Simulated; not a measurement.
**ZnSnSb2: how the settings move a single-point run**

How sensitive is a single-point run of ZnSnSb2 to its settings? A reference run comes first, then six runs with altered input. The cell is built on a prototype (ordering on zincblende) and needn't be the phase found in nature.

Method: reference: DFT, r2SCAN, plane waves, PAW.

1 further run of the same task is left out (it didn't finish).

### 1 The structure to begin with

It takes space group P-4m2 (No. 115, tetragonal). The conventional cell has a = 4.488 Å, b = 4.488 Å, c = 6.271 Å, α = 90.00°, β = 90.00°, γ = 90.00°. Zn (site symmetry -4m2) has 4 Sb at 2.64 Å as nearest neighbours. Sb (site symmetry 2mm) is surrounded by 2 Zn at 2.64 Å and 2 Sn at 2.84 Å. Sn (site symmetry -4m2) has 4 Sb at 2.84 Å as nearest neighbours.

As a file:

```cif
data_structure
_symmetry_space_group_name_H-M 'P 1'
_symmetry_Int_Tables_number 1
_cell_length_a 4.4875
_cell_length_b 4.4875
_cell_length_c 6.2707
_cell_angle_alpha 90.000
_cell_angle_beta 90.000
_cell_angle_gamma 90.000
_cell_volume 126.28
loop_
_atom_site_label
_atom_site_type_symbol
_atom_site_fract_x
_atom_site_fract_y
_atom_site_fract_z
_atom_site_occupancy
Zn1 Zn 0.00000 0.00000 0.00000 1
Sb1 Sb 0.00000 0.50000 0.22251 1
Sn1 Sn 0.50000 0.50000 0.50000 1
Sb2 Sb 0.50000 0.00000 0.77749 1
```

### 2 The reference run

Contents of input.yaml:

```yaml
crystal:
  lattice:
    - [4.4875010394, 0.0, 0.0]
    - [0.0, 4.4875010394, 0.0]
    - [0.0, 0.0, 6.2706851917]
  atoms:
    - { symbol: Zn, position: [0.0, 0.0, 0.0] }
    - { symbol: Sb, position: [0.0, 0.5, 0.2225142951] }
    - { symbol: Sn, position: [0.5, 0.5, 0.5] }
    - { symbol: Sb, position: [0.5, 0.0, 0.7774857049] }
kpoints:
  mp_grid: { grid: [4, 4, 4] }
hamiltonian:
  xc: r2scan
scf:
  occupations: { method: fermi_dirac, width: 0.02 }
  n_extra_bands: 5
output:
  forces: true
  stress: true
  eigenvalues: true
```

Command:

```sh
$ dft run input.yaml --threads 4 --pin off --max-ram 3686MiB --backend cpu --events-out ev --progress --plain --runs-dir out
```

The main lines of its log:

```text
[...]
Basis set: ecut = 500 eV, 3203 PW (Γ), exchange–correlation on 144×144×192 points (64 copies of the dense FFT grid, shifted against one another)
[...]
k-points: 18 of 64 (time reversal used)
[...]
SCF iter   1: F=—  HF=-22362.888414 eV  |F-HF|=—  |Δ(HF+E_count)|=         —  Δρ=9.10e-3  dr2=6.17e-2  dr2_τ=6.32e-3  ethr=1.77e-3  ⟨swp⟩=8.3  Hψ=2795  notcnv=0
preconditioner: auto → LDOS  [insulator: Δε(μ)=0.048 eV  Ē_g=9.062 eV  σ=0.020 eV  W_gap=0.52  n_scr=28 (ndim 8)  ℏωp=16.8 eV  f_vac=0.090  D(μ)=0.79/eV (n_scr^D=2)  ε∞_Penn≈4.5  β→1.0]
SCF iter   2: F=—  HF=-22362.955141 eV  |F-HF|=—  |Δ(HF+E_count)|=   6.67e-2  Δρ=1.22e-2  dr2=1.33e-1  dr2_τ=6.08e-4  ethr=1.10e-4  ⟨swp⟩=4.2  Hψ=1573  notcnv=0  defer=15
[...]
SCF iter   7: F=—  HF=-22362.891111 eV  |F-HF|=—  |Δ(HF+E_count)|=   7.92e-7  Δρ=1.23e-5  dr2=2.22e-7  dr2_τ=4.51e-9  ethr=3.28e-9  ⟨swp⟩=2.0  Hψ=813  notcnv=0  defer=15
SCF iter   8: F=-22362.891111 eV  HF=-22362.891111 eV  |F-HF|=3.32e-9  |Δ(HF+E_count)|=   3.59e-8  Δρ=3.09e-6  dr2=1.42e-8  dr2_τ=3.95e-10  ethr=1.79e-10  ⟨swp⟩=9.8  Hψ=2502  notcnv=0
[...]
SCF converged after 8 iterations
Free energy (F): -22362.891111 eV
[...]
E sigma→0 (E₀):  -22362.890664 eV
[...]
Fermi energy:    7.270874 eV
[...]
  P = ⅓ Tr σ = 0.1134 GPa (1.134 kbar)
[...]
```

Wall time 9.3 s (4 threads of Arm Neoverse N1, shared host); peak memory 0.67 GiB.

### 3 Changing settings: occupations.method methfessel_paxton, occupations.width 0.001

input.yaml: that of step 2 with these lines changed.

```diff
@@ -15,3 +15,3 @@
 scf:
-  occupations: { method: fermi_dirac, width: 0.02 }
+  occupations: { method: methfessel_paxton, width: 0.001 }
   n_extra_bands: 5
```

Command:

```sh
$ dft run input.yaml --threads 4 --pin off --max-ram 3686MiB --backend cpu --events-out ev --progress --plain --runs-dir out
```

Output, cut to the lines that bear on the results:

```text
Warning: RAYON_NUM_THREADS=4 ignored (pool sized by the plan → 4); use --threads N
scf.n_extra_bands = 5 over 28 filled bands (N_el = 56.0): the run solves 33 bands
[...]
Pseudopotentials: kind: paw
Pseudopotential: Zn, paw, valence charge 12, recommended cutoff 500 eV (meta_gga), Zn.paw
Pseudopotential: Sb, paw, valence charge 15, recommended cutoff 500 eV (meta_gga), Sb.paw
Pseudopotential: Sn, paw, valence charge 14, recommended cutoff 500 eV (meta_gga), Sn.paw
Functional definition: r2SCAN
[...]
Crystal: 4 atoms, lattice volume = 126.277 Å³
Basis set: ecut = 500 eV, 3203 PW (Γ), exchange–correlation on 144×144×192 points (64 copies of the dense FFT grid, shifted against one another)
Bands: 33, of which v1, the nominal top of the filled ones, is band 28 counted from 1 (27 counted from 0)
Symmetry: 8 space group operations
Space group: P-4m2 (ITA 115), of the structure as read, at distance tolerance 5.0e-5 Å
k-points: 18 of 64 (time reversal used)
[...]
SCF iter   1: F=—  HF=-22362.887942 eV  |F-HF|=—  |Δ(HF+E_count)|=         —  Δρ=9.12e-3  dr2=6.19e-2  dr2_τ=6.32e-3  ethr=1.77e-3  ⟨swp⟩=8.4  Hψ=2800  notcnv=0
[...]
SCF iter   8: F=-22362.890743 eV  HF=-22362.890743 eV  |F-HF|=1.53e-10  |Δ(HF+E_count)|=   5.96e-8  S|Δr|=    0.00e0  Δρ=2.66e-6  dr2=8.61e-9  dr2_τ=5.61e-10  ethr=1.79e-10  ⟨swp⟩=10.3  Hψ=2455  notcnv=0
[...]
SCF converged after 8 iterations
Stability not checked: this state was not tested for a lower state beside it, because cold or Methfessel-Paxton smearing, or corrected tetrahedra, fill the levels in a way that the test cannot read (fill_not_monotonic; see scf.lower_state_search)
Free energy (F): -22362.890743 eV
[...]
E sigma→0 (E₀):  -22362.890743 eV
Fermi energy:    7.262630 eV
Step filling:    the computed levels leave a gap of 0.0592 eV = 59.2 smearing widths at the electron count; against every level under it full and every level over it empty, smearing changes F+E_penalty+E_count by +0.00e0 meV and its σ→0 estimate by +0.00e0 meV
[...]
--- Forces (eV/Å), atoms counted from 1 ---
  atom   1  Zn    -0.00000000     0.00000000     0.00000000
  atom   2  Sb     0.00000000     0.00000000    -0.00736673
  atom   3  Sn    -0.00000000     0.00000000     0.00000000
  atom   4  Sb     0.00000000     0.00000000     0.00736673
[...]
--- Stress (GPa, compression-positive) ---
        0.246958       0.000000      -0.000000
        0.000000       0.246958       0.000000
       -0.000000       0.000000      -0.230571
  P = ⅓ Tr σ = 0.0878 GPa (0.878 kbar)
--- Band table (eV; the first three rows and the last of 18) ---
[...]
```

Wall time 9.4 s (4 threads of Arm Neoverse N1, shared host); peak memory 0.68 GiB.

Changing the smearing moves the energy by 0.0 meV/atom (σ→0 values), and the mesh shows a spacing of 0.06 eV at the Fermi level, which on a coarse mesh need not be a gap.

### 4 Variant: occupations.width 0.001

input.yaml: that of step 2 with these lines changed.

```diff
@@ -15,3 +15,3 @@
 scf:
-  occupations: { method: fermi_dirac, width: 0.02 }
+  occupations: { method: fermi_dirac, width: 0.001 }
   n_extra_bands: 5
```

Command:

```sh
$ dft run input.yaml --threads 4 --pin off --max-ram 3686MiB --backend cpu --events-out ev --progress --plain --runs-dir out
```

Output, cut to the lines that bear on the results:

```text
Warning: RAYON_NUM_THREADS=4 ignored (pool sized by the plan → 4); use --threads N
scf.n_extra_bands = 5 over 28 filled bands (N_el = 56.0): the run solves 33 bands
[...]
Pseudopotentials: kind: paw
Pseudopotential: Zn, paw, valence charge 12, recommended cutoff 500 eV (meta_gga), Zn.paw
Pseudopotential: Sb, paw, valence charge 15, recommended cutoff 500 eV (meta_gga), Sb.paw
Pseudopotential: Sn, paw, valence charge 14, recommended cutoff 500 eV (meta_gga), Sn.paw
Functional definition: r2SCAN
[...]
Crystal: 4 atoms, lattice volume = 126.277 Å³
Basis set: ecut = 500 eV, 3203 PW (Γ), exchange–correlation on 144×144×192 points (64 copies of the dense FFT grid, shifted against one another)
Bands: 33, of which v1, the nominal top of the filled ones, is band 28 counted from 1 (27 counted from 0)
Symmetry: 8 space group operations
Space group: P-4m2 (ITA 115), of the structure as read, at distance tolerance 5.0e-5 Å
k-points: 18 of 64 (time reversal used)
[...]
SCF iter   1: F=—  HF=-22362.887942 eV  |F-HF|=—  |Δ(HF+E_count)|=         —  Δρ=9.12e-3  dr2=6.19e-2  dr2_τ=6.32e-3  ethr=1.77e-3  ⟨swp⟩=8.4  Hψ=2800  notcnv=0
[...]
SCF iter   8: F=-22362.890743 eV  HF=-22362.890743 eV  |F-HF|=1.38e-10  |Δ(HF+E_count)|=   5.96e-8  Δρ=2.66e-6  dr2=8.61e-9  dr2_τ=5.61e-10  ethr=1.79e-10  ⟨swp⟩=10.2  Hψ=2458  notcnv=0
[...]
SCF converged after 8 iterations
Free energy (F): -22362.890743 eV
[...]
E sigma→0 (E₀):  -22362.890743 eV
Fermi energy:    7.262971 eV
[...]
--- Forces (eV/Å), atoms counted from 1 ---
  atom   1  Zn    -0.00000000     0.00000000     0.00000000
  atom   2  Sb     0.00000000     0.00000000    -0.00736671
  atom   3  Sn    -0.00000000     0.00000000     0.00000000
  atom   4  Sb     0.00000000     0.00000000     0.00736671
[...]
--- Stress (GPa, compression-positive) ---
        0.246959       0.000000      -0.000000
        0.000000       0.246959       0.000000
       -0.000000       0.000000      -0.230570
  P = ⅓ Tr σ = 0.0878 GPa (0.878 kbar)
--- Band table (eV; the first three rows and the last of 18) ---
[...]
```

It took 9.3 s on 4 threads of Arm Neoverse N1, shared host; peak memory 0.67 GiB.

Changing the smearing moves the energy by 0.0 meV/atom (σ→0 values), and the mesh shows a spacing of 0.06 eV at the Fermi level, which on a coarse mesh need not be a gap.

### 5 Variant: mp_grid.grid [3, 3, 3]

input.yaml: that of step 2 with these lines changed.

```diff
@@ -11,3 +11,3 @@
 kpoints:
-  mp_grid: { grid: [4, 4, 4] }
+  mp_grid: { grid: [3, 3, 3] }
 hamiltonian:
```

Command:

```sh
$ dft run input.yaml --threads 4 --pin off --max-ram 3686MiB --backend cpu --events-out ev --progress --plain --runs-dir out
```

Output, cut to the lines that bear on the results:

```text
Warning: RAYON_NUM_THREADS=4 ignored (pool sized by the plan → 4); use --threads N
scf.n_extra_bands = 5 over 28 filled bands (N_el = 56.0): the run solves 33 bands
[...]
Pseudopotentials: kind: paw
Pseudopotential: Zn, paw, valence charge 12, recommended cutoff 500 eV (meta_gga), Zn.paw
Pseudopotential: Sb, paw, valence charge 15, recommended cutoff 500 eV (meta_gga), Sb.paw
Pseudopotential: Sn, paw, valence charge 14, recommended cutoff 500 eV (meta_gga), Sn.paw
Functional definition: r2SCAN
[...]
Crystal: 4 atoms, lattice volume = 126.277 Å³
Basis set: ecut = 500 eV, 3203 PW (Γ), exchange–correlation on 144×144×192 points (64 copies of the dense FFT grid, shifted against one another)
Bands: 33, of which v1, the nominal top of the filled ones, is band 28 counted from 1 (27 counted from 0)
Symmetry: 8 space group operations
[...]
SCF iter   1: F=—  HF=-22362.640908 eV  |F-HF|=—  |Δ(HF+E_count)|=         —  Δρ=9.37e-3  dr2=6.38e-2  dr2_τ=6.74e-3  ethr=1.77e-3  ⟨swp⟩=8.2  Hψ=931  notcnv=0
[...]
SCF iter   7: F=-22362.647482 eV  HF=-22362.647482 eV  |F-HF|=1.77e-8  |Δ(HF+E_count)|=   3.40e-7  Δρ=3.82e-6  dr2=1.06e-8  dr2_τ=4.86e-10  ethr=1.79e-10  ⟨swp⟩=9.7  Hψ=982  notcnv=0
[...]
SCF converged after 7 iterations
Free energy (F): -22362.647482 eV
[...]
E sigma→0 (E₀):  -22362.646383 eV
Entropy (-TS):   -0.002198 eV (-0.549 meV/atom)
Fermi energy:    7.389747 eV
[...]
--- Forces (eV/Å), atoms counted from 1 ---
  atom   1  Zn    -0.00000000     0.00000000     0.00000000
  atom   2  Sb     0.00000000     0.00000000     0.02983981
  atom   3  Sn     0.00000000     0.00000000     0.00000000
  atom   4  Sb     0.00000000     0.00000000    -0.02983981
[...]
--- Stress (GPa, compression-positive) ---
        1.118674       0.000000      -0.000000
        0.000000       1.118674       0.000000
       -0.000000       0.000000      -0.512196
  P = ⅓ Tr σ = 0.5751 GPa (5.751 kbar)
--- Band table (eV; the first three rows and the last of 6) ---
[...]
```

Run time: 4.7 s. Hardware: 4 threads of Arm Neoverse N1, shared host; peak memory 0.66 GiB.

Changing the k-point mesh moves the energy by +60.9 meV/atom, and the pressure goes from 0.1 to 0.6 GPa and the largest force goes from 0.00 to 0.03 eV/Å. The energy is not variational in the mesh, so the sign tells nothing. Cost: 7 SCF cycles against 8, 4.7 s against 9.3 s.

(Continued in part 2 of 2.)
